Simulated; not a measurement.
# Ge (bcc type): how the settings move a single-point run

How sensitive is a single-point run of Ge (bcc type) to its settings? A reference run comes first, then one run with altered input.

Program: an electronic-structure code. Level of theory: reference: DFT, LDA, all-electron PAW with datasets made for the crystal, scalar-relativistic. These are calculated values, not measurements.

2 further runs of the same task are left out: 1 that didn't finish, 1 set aside as unsound or not needed. Runs told in other sessions of the task aren't counted.

## (1) The structure to begin with

It takes space group Im-3m (No. 229, cubic). Conventional cell: a = 2.701 Å, b = 2.701 Å, c = 2.701 Å, α = 90.00°, β = 90.00°, γ = 90.00°. Around Ge (site symmetry m-3m) lie 8 Ge at 2.34 Å.

As a file:

```
CELL_PARAMETERS angstrom
-1.35028 1.35028 1.35028
1.35028 -1.35028 1.35028
1.35028 1.35028 -1.35028
ATOMIC_POSITIONS crystal
Ge 0.00000 0.00000 0.00000
```

## (2) The reference run

Input file input.yaml:

```yaml
crystal:
  lattice:
    - [-1.3502755144, 1.3502755144, 1.3502755144]
    - [1.3502755144, -1.3502755144, 1.3502755144]
    - [1.3502755144, 1.3502755144, -1.3502755144]
  atoms:
    - { symbol: Ge, position: [0.0, 0.0, 0.0] }
kpoints:
  mp_grid: { grid: [18, 18, 18] }
scf:
  occupations: { method: fermi_dirac, width: 0.1 }
hamiltonian:
  xc: lda
  pseudopotentials: { kind: all_electron, datasets: crystal }
output:
  forces: true
  stress: true
  eigenvalues: true
```

Run with:

```sh
$ dft run input.yaml --threads 1 --pin off --max-ram 2048MiB --backend cpu --events-out ev --progress --plain --runs-dir out
```

The main lines of its log:

```text
[...]
Basis set: ecut = 280 eV, 87 PW (Γ)
[...]
k-points: 195 of 5832
[...]
SCF iter   1: F=—  HF=-57034.259411 eV  |F-HF|=—  |Δ(HF+E_count)|=         —  Δρ=4.37e-2  dr2=8.64e-2  ethr=4.86e-4  ⟨swp⟩=3.9  Hψ=9910  notcnv=0
preconditioner: auto → none  [metal: Δε(μ)=0.071 eV  Ē_g=22.714 eV  σ=0.100 eV  W_gap=0.17  n_scr=0 (ndim 8)  ℏωp=23.7 eV  f_vac=0.000  D(μ)=0.33/eV (n_scr^D=0)]
SCF iter   2: F=—  HF=-57034.250440 eV  |F-HF|=—  |Δ(HF+E_count)|=   8.97e-3  Δρ=2.40e-2  dr2=2.83e-2  ethr=4.86e-4  ⟨swp⟩=3.1  Hψ=3785  notcnv=0  defer=7
[...]
SCF iter   8: F=—  HF=-57034.250718 eV  |F-HF|=—  |Δ(HF+E_count)|=   1.98e-5  Δρ=4.38e-5  dr2=1.17e-7  ethr=7.60e-11  ⟨swp⟩=4.2  Hψ=3112  notcnv=0
SCF iter   9: F=-57034.250723 eV  HF=-57034.250723 eV  |F-HF|=1.25e-9  |Δ(HF+E_count)|=   5.04e-6  Δρ=2.92e-6  dr2=4.26e-10  ethr=7.60e-11  ⟨swp⟩=4.4  Hψ=3074  notcnv=0
[...]
SCF converged after 9 iterations
Free energy (F): -57034.250723 eV
[...]
E sigma→0 (E₀):  -57034.245338 eV
[...]
Fermi energy:    27.389268 eV
[...]
  P = ⅓ Tr σ = 181.1553 GPa (1811.553 kbar)
[...]
```

It took 16 s on 1 thread of Arm Neoverse V1, shared host; peak memory 0.44 GiB.

## (3) Changing settings: dr2_threshold 1.0e-11, xc rpbe

input.yaml: that of step 2 with these lines changed.

```diff
@@ -11,4 +11,5 @@
   occupations: { method: fermi_dirac, width: 0.1 }
+  convergence: { dr2_threshold: 1.0e-11 }
 hamiltonian:
-  xc: lda
+  xc: rpbe
   pseudopotentials: { kind: all_electron, datasets: crystal }
```

Run with:

```sh
$ dft run input.yaml --threads 1 --pin off --max-ram 2048MiB --backend cpu --events-out ev --progress --plain --runs-dir out
```

The log of the run (excerpt; [...] marks lines left out):

```text
[...]
band count auto-derived: 7 (N_el = 4.0; filled up to band 2; 6 by the electrons, moments and atoms)
[...]
Pseudopotentials: kind: all_electron
Pseudopotential: Ge, paw, valence charge 22, recommended cutoff 280 eV (normal), Koelling and Harmon's equation, gaussian nucleus
Functional definition: RPBE
[...]
Crystal: 1 atoms, lattice volume = 9.848 Å³
Basis set: ecut = 280 eV, 87 PW (Γ), exchange–correlation on 30×30×30 points (8 copies of the dense FFT grid, shifted against one another)
Bands: 7, of which v1, the nominal top of the filled ones, is band 2 counted from 1 (1 counted from 0)
Symmetry: 48 space group operations
Space group: Im-3m (ITA 229), of the structure as read, at distance tolerance 2.1e-5 Å
k-points: 195 of 5832
[...]
SCF iter   1: F=—  HF=-57118.337994 eV  |F-HF|=—  |Δ(HF+E_count)|=         —  Δρ=3.88e-2  dr2=8.35e-2  ethr=5.29e-4  ⟨swp⟩=3.7  Hψ=9870  notcnv=0
[...]
SCF iter  17: F=-57118.384794 eV  HF=-57118.384794 eV  |F-HF|=1.46e-11  |Δ(HF+E_count)|=   1.88e-9  Δρ=2.27e-7  dr2=5.85e-13  ethr=1.00e-12  ⟨swp⟩=2.9  Hψ=2088  notcnv=0
[...]
3 of the run's printed levels, from 58.20 eV on, may lie off, as they stand: their residual norms reach 2.5 eV (residual_norms_ev in the JSON report holds each one's)
SCF converged after 17 iterations
Stability not told: the check came to no verdict; the value that it reports is 9.1e-1 (residual 3.7e-8): no lower mode is shown, and none is ruled out
Free energy (F): -57118.384794 eV
[...]
E sigma→0 (E₀):  -57118.379427 eV
Entropy (-TS):   -0.010733 eV (-10.733 meV/atom)
Past the cutoff: the bands carry plane waves up to 1.75 times it, of which those up to 1.5 times it add -0.000047 eV an atom, each by itself; the spheres take 0.000076 eV an atom off the energy for waves past 1.75 times it
By the cutoff:   a pressure is off by up to 0.007 GPa (1.2 times the spheres' own share and the shells' term, over an atom's volume, and 0.004 GPa: a bound that held against runs at twice the plane waves)
Past the cutoffs: a stress includes 0.0065 GPa for waves and charges beyond them, in addition to the slope of what the spheres take
In the spheres:  the bands' charges fall short by 4.7e-7 e at most (sound up to 1e-3), those of shells solved beside the bands by 1.1e-7 e (sound up to 5e-4)
Fermi energy:    27.890758 eV
[...]
  The terms above E_closure are by the made datasets' own strengths, without shells solved beside the bands.
--- Forces (eV/Å), atoms counted from 1 ---
  atom   1  Ge     0.00000000    -0.00000000    -0.00000000
[...]
--- Stress (GPa, compression-positive) ---
      204.445105       0.000000      -0.000000
        0.000000     204.445105      -0.000000
       -0.000000       0.000000     204.445105
  P = ⅓ Tr σ = 204.4451 GPa (2044.451 kbar)
  It holds what live shells' own plane waves past their cutoff add
--- Band table (eV; the first three rows and the last of 195) ---
  k-point 0: bands = ["7.2562", "46.5895", "46.5895", "46.5895", "48.3472"]
[...]
```

Run time: 1.9 min. Hardware: 1 thread of Arm Neoverse V1, shared host; peak memory 0.44 GiB.

After a change of functional the difference of the totals has no physical meaning; the pressure goes from 181.2 to 204.4 GPa. At this fixed cell a higher pressure means that this functional prefers a larger volume than the reference. Cost: 17 SCF cycles against 9, 1.9 min against 16 s.

## (4) All runs together

| run | ending | energy change | pressure (GPa) | gap (eV) | force (eV/Å) | cycles | time |
| --- | --- | --- | --- | --- | --- | --- | --- |
| reference | converged | - | 181.2 | 0.00 | 0.00 | 9 | 16 s |
| 1: dr2_threshold 1.0e-11, xc rpbe | converged | not comparable | 204.4 | 0.00 | 0.00 | 17 | 1.9 min |

Residual by cycle in the longest SCF loop of each run; runs are numbered as in the table. The quantity is the density residual dr2, in eV.

| cycle | reference | run 1 |
| --- | --- | --- |
| 1 | 0.0864 | 0.0835 |
| 2 | 0.0283 | 0.0346 |
| 4 | 2.5e-4 | 2.7e-4 |
| 5 | 1.2e-6 | 6.1e-5 |
| 7 | 5.3e-8 | 4.4e-8 |
| 8 | 1.2e-7 | 2.3e-8 |
| 10 | - | 9.9e-10 |
| 11 | - | 8.8e-10 |
| 13 | - | 6.0e-11 |
| 14 | - | 6.5e-11 |
| 16 | - | 1.6e-12 |
| 17 | - | 5.9e-13 |

A change of functional puts the total energy on another scale; the pressure goes from 181.2 to 204.4 GPa. At this fixed cell a higher pressure means that this functional prefers a larger volume than the reference. Cost: 17 SCF cycles against 9, 1.9 min against 16 s. The structure is not at rest: the sound run finds 181 GPa, so these are no properties of the relaxed crystal. 
